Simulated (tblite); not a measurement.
# CH4ClSSi (SMILES C[SiH]([S])Cl) at GFN2-xTB

What is the vertical doublet–quartet gap of CH4ClSSi at GFN2-xTB? 

The results are computed with tblite 0.8.0.

33 further runs of the same task are left out: 33 set aside as unsound or not needed.

### Step 1. The structure to begin with

CH4ClSSi: 8 atoms, total charge 0, spin state doublet. As SMILES, `C[SiH]([S])Cl`. The coordinates come from a GFN2-xTB relaxation.

Bond lengths: C1–Si2 1.899 Å, Si2–S3 2.130 Å, Si2–Cl4 2.022 Å, C1–H5 1.086 Å, C1–H6 1.085 Å, C1–H7 1.087 Å, Si2–H8 1.456 Å. Some angles: C1–Si2–S3 108.5°, C1–Si2–Cl4 109.8°, S3–Si2–Cl4 110.0°, C1–Si2–H8 112.5°, S3–Si2–H8 106.4°, Cl4–Si2–H8 109.5°, Si2–C1–H5 110.6°, Si2–C1–H6 111.2°, Si2–C1–H7 111.2°, H5–C1–H6 108.0°.

### Step 2. Energy and forces at GFN2-xTB

The input, run.py:

```python
# GFN2-xTB energy and gradient with ASE
import json
import numpy as np
from ase import Atoms
from ase.units import Bohr
from tblite.ase import TBLite
from ase.units import Debye

mol = Atoms(["C", "Si", "S", "Cl", "H", "H", "H", "H"], positions=Bohr * np.array([
    [-0.349297, 1.928881, -0.265450],
    [0.047753, -1.585877, 0.344195],
    [3.778885, -2.234393, 1.706347],
    [-0.516065, -3.534563, -2.893927],
    [-2.241196, 2.333963, -0.948113],
    [-0.044957, 3.016853, 1.446661],
    [0.986513, 2.592666, -1.678152],
    [-1.661655, -2.517512, 2.288439],
]))
start = mol.get_positions()

mol.calc = TBLite(
    method="GFN2-xTB",
    charge=0,
    multiplicity=2,
    accuracy=0.1,
    spin_polarization=1.0,
)
print(f"E: {mol.get_potential_energy():.6f} eV")
print(f"Dipole: {np.linalg.norm(mol.get_dipole_moment()) / Debye:.4f} D")
print("Charges:", np.round(mol.get_charges(), 4))
print("Forces (eV/angstrom):")
for a, F in zip(mol, mol.get_forces()):
    print(f"{a.symbol:<2} {F[0]:11.6f} {F[1]:11.6f} {F[2]:11.6f}")
json.dump(dict(energy=mol.get_potential_energy(), forces=mol.get_forces().tolist(), dipole=mol.get_dipole_moment().tolist(), charges=mol.get_charges().tolist(),
               symbols=mol.get_chemical_symbols(), start=start.tolist(), final=mol.positions.tolist()), open("results.json", "w"))
```

Command:

```
python run.py
```

Log:

```text
------------------------------------------------------------
  cycle        total energy    energy error   density error
------------------------------------------------------------
      1     -13.40162662959  -1.3491548E+01   2.0985338E-01
      2     -13.59775197108  -1.9612534E-01   2.0628520E-01
      3     -13.73381742433  -1.3606545E-01   9.2768460E-02
      4     -13.73299182370   8.2560063E-04   6.6546628E-02
      5     -13.73620159617  -3.2097725E-03   5.3998833E-02
      6     -13.73657403120  -3.7243503E-04   4.7629823E-02
      7     -13.73483284193   1.7411893E-03   3.2131513E-02
      8     -13.73747032833  -2.6374864E-03   1.2941210E-02
      9     -13.73751721135  -4.6883020E-05   5.1091497E-03
     10     -13.73756609347  -4.8882122E-05   1.5828667E-03
     11     -13.73756752016  -1.4266878E-06   1.4530697E-03
     12     -13.73756968599  -2.1658268E-06   1.1355001E-03
     13     -13.73757070085  -1.0148662E-06   4.7828470E-04
     14     -13.73757164061  -9.3975186E-07   7.1468761E-04
     15     -13.73757194797  -3.0736264E-07   8.8349933E-05
     16     -13.73757195055  -2.5848852E-09   6.0565190E-05
     17     -13.73757195487  -4.3212918E-09   3.4766409E-05
     18     -13.73757195560  -7.2213524E-10   1.5464753E-05
     19     -13.73757195573  -1.3772983E-10   3.2184054E-06
     20     -13.73757195575  -1.1613821E-11   2.5172992E-06
     21     -13.73757195575  -6.1266547E-12   4.8033362E-07
------------------------------------------------------------

 total:                                   0.028 sec
E: -373.818374 eV
Dipole: 2.7832 D
Charges: [-0.1955  0.5197 -0.2103 -0.2252  0.0442  0.0487  0.0589 -0.0405]
Forces (eV/angstrom):
C     0.003754   -0.056786    0.008170
Si   -0.175354    0.064780   -0.070549
S     0.147531   -0.030493    0.049796
Cl    0.010787    0.005153    0.020618
H    -0.001521    0.007724   -0.001850
H     0.002644    0.007922    0.000361
H     0.003971    0.010241   -0.003702
H     0.008188   -0.008540   -0.002844
```

Wall time 0.37 s (1 thread of Intel Xeon at 2.70GHz, shared host).

### Step 3. The quartet, same level

The input, xtb_job.py:

```python
"""GFN2-xTB energy and gradient"""
import json
import numpy as np
from tblite.interface import Calculator

symbols = ["C", "Si", "S", "Cl", "H", "H", "H", "H"]
numbers = np.array([6, 14, 16, 17, 1, 1, 1, 1])
positions = np.array([
    [-0.184840, 1.020720, -0.140470],
    [0.025270, -0.839210, 0.182140],
    [1.999700, -1.182390, 0.902960],
    [-0.273090, -1.870410, -1.531400],
    [-1.185990, 1.235080, -0.501720],
    [-0.023790, 1.596450, 0.765540],
    [0.522040, 1.371980, -0.888040],
    [-0.879310, -1.332210, 1.210990],
]) / 0.529177210903  # angstrom to bohr

calc = Calculator("GFN2-xTB", numbers, positions, charge=0, uhf=3)
calc.set("verbosity", 0)
calc.set("accuracy", 0.1)
calc.add("spin-polarization", 1.0)
res = calc.singlepoint()

print(f"total energy: {res.get('energy'):.8f} Eh")
eps = np.atleast_2d(res.get("orbital-energies")) * 27.211386
occ = np.atleast_2d(res.get("orbital-occupations"))
filled = occ.sum(axis=0) if eps.shape[0] == 1 else occ[0]
homo = np.nonzero(filled > 0.5)[0].max()
print("  MO   occupation   energy/eV")
for i in range(max(0, homo - 4), min(eps.shape[1], homo + 5)):
    print(f"{i + 1:4d} {filled[i]:10.4f} {eps[0, i]:12.4f}")
mu = res.get("dipole") * 2.541746
print(f"dipole: {np.linalg.norm(mu):.4f} D, components " + " ".join(f"{c:.4f}" for c in mu))
q = res.get("charges")
g = res.get("gradient")
print("atom     charge      dE/dx        dE/dy        dE/dz   (Eh/bohr)")
for i, s in enumerate(symbols):
    print(f"{s:<2}{i + 1:<3} {q[i]:9.4f} {g[i, 0]:12.7f} {g[i, 1]:12.7f} {g[i, 2]:12.7f}")
print(f"gradient norm {np.linalg.norm(g):.6f} Eh/bohr")
out = {k: np.asarray(res.get(k)).tolist() for k in ("energy", "gradient", "charges", "dipole", "orbital-energies", "orbital-occupations")}
out.update(symbols=symbols, positions=(positions * 0.529177210903).tolist())
json.dump(out, open("results.json", "w"))
```

Command:

```
python xtb_job.py
```

Log:

```text
total energy: -13.52916479 Eh
  MO   occupation   energy/eV
  10     1.0000     -12.1928
  11     1.0000     -12.0570
  12     1.0000     -11.7006
  13     1.0000     -11.4606
  14     0.9999      -5.1352
  15     0.0001      -4.6765
  16     0.0000      -4.2235
  17     0.0000      -2.8281
  18     0.0000      -1.8569
dipole: 2.2120 D, components 0.3279 1.7501 1.3124
atom     charge      dE/dx        dE/dy        dE/dz   (Eh/bohr)
C 1     -0.1623   -0.0044279   -0.0154349    0.0039749
Si2      0.3492    0.0910298   -0.0003563    0.0149802
S 3     -0.0418   -0.0820973    0.0078387   -0.0307342
Cl4     -0.2580    0.0023699    0.0067239    0.0126952
H 5      0.0533   -0.0015502    0.0011899   -0.0005741
H 6      0.0327   -0.0004704    0.0024162   -0.0004625
H 7      0.0446   -0.0003381   -0.0019215   -0.0004368
H 8     -0.0177   -0.0045157   -0.0004560    0.0005573
gradient norm 0.129530 Eh/bohr
```

Run time: 0.3 s. Hardware: 1 thread of Intel Xeon at 2.70GHz, shared host.

### Step 4. Outcome

At GFN2-xTB:

| quantity | value |
| --- | --- |
| doublet: total energy | -13.73757 Eh |
| doublet: dipole moment | 2.78 D |
| doublet: largest force on an atom | 0.200 eV/Å |
| quartet: total energy | -13.52916 Eh |
| quartet: dipole moment | 2.21 D |
| quartet: HOMO energy (as the program lists it) | -5.14 eV |
| quartet: LUMO energy (as the program lists it) | -4.68 eV |
| quartet: largest force on an atom | 4.744 eV/Å |
| vertical energy of the quartet above the doublet | 5.671 eV |

At this shape the quartet lies 5.67 eV (131 kcal/mol) above the doublet.
